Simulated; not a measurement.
# AlCr2: the cost of one run

Program: an electronic-structure code. Level of theory: DFT PBE, scalar-relativistic, plane waves, PAW. These are calculated values, not measurements.

3 further runs of the same task are left out: 3 set aside as unsound or not needed.

## Step 1: The structure to begin with

The structure is tetragonal, space group I4/mmm (No. 139). The conventional cell has a = 2.955 Å, b = 2.955 Å, c = 8.651 Å, α = 90.00°, β = 90.00°, γ = 90.00°. Al (site symmetry 4/mmm) is surrounded by 10 Cr at 2.63 to 2.73 Å and 4 Al at 2.95 Å. Around Cr (site symmetry 4mm) lie 4 Cr at 2.38 Å and 5 Al at 2.63 to 2.73 Å.

Coordinates:

```cif
data_structure
_symmetry_space_group_name_H-M 'P 1'
_symmetry_Int_Tables_number 1
_cell_length_a 4.8038
_cell_length_b 4.8038
_cell_length_c 4.8038
_cell_angle_alpha 144.176
_cell_angle_beta 144.176
_cell_angle_gamma 51.564
_cell_volume 37.77
loop_
_atom_site_label
_atom_site_type_symbol
_atom_site_fract_x
_atom_site_fract_y
_atom_site_fract_z
_atom_site_occupancy
Al1 Al 0.00000 0.00000 0.00000 1
Cr1 Cr 0.31555 0.31555 0.00000 1
Cr2 Cr 0.68445 0.68445 0.00000 1
```

This cell comes from an earlier session at PBE: 12.589 Å³/atom at 0.00 GPa, on a 18×18×18 mesh.

## Step 2: Antiferromagnetic, in the cell as typed

The input, input.yaml:

```yaml
crystal:
  lattice:
    - [-1.4774278933, 1.4774278933, 4.3256002972]
    - [1.4774278933, -1.4774278933, 4.3256002972]
    - [1.4774278933, 1.4774278933, -4.3256002972]
  atoms:
    - { symbol: Al, position: [0.0, 0.0, 0.0] }
    - { symbol: Cr, position: [0.3155462418, 0.3155462418, 0.0], spin: 2.0 }
    - { symbol: Cr, position: [0.6844537582, 0.6844537582, 0.0], spin: -2.0 }
basis:
  ecutwfc: 420
  ecutrho_ratio: 4
kpoints:
  mp_grid: { grid: [18, 18, 18] }
hamiltonian:
  xc: pbe
scf:
  occupations: { method: gaussian, width: 0.05 }
  lower_state_search: "off"
output:
  forces: true
  stress: true
  eigenvalues: true
  populations: true
magnetization:
  spin_polarized: true
```

The run is started by

```
dft run input.yaml --threads 2 --pin off --max-ram 5120MiB --backend cpu --events-out ev --progress --plain --runs-dir out
```

**Question.** How long does this run take on 2 threads of Arm Neoverse V2, shared host, and how much memory does it need?

About 97 s, with a peak of 0.93 GiB.
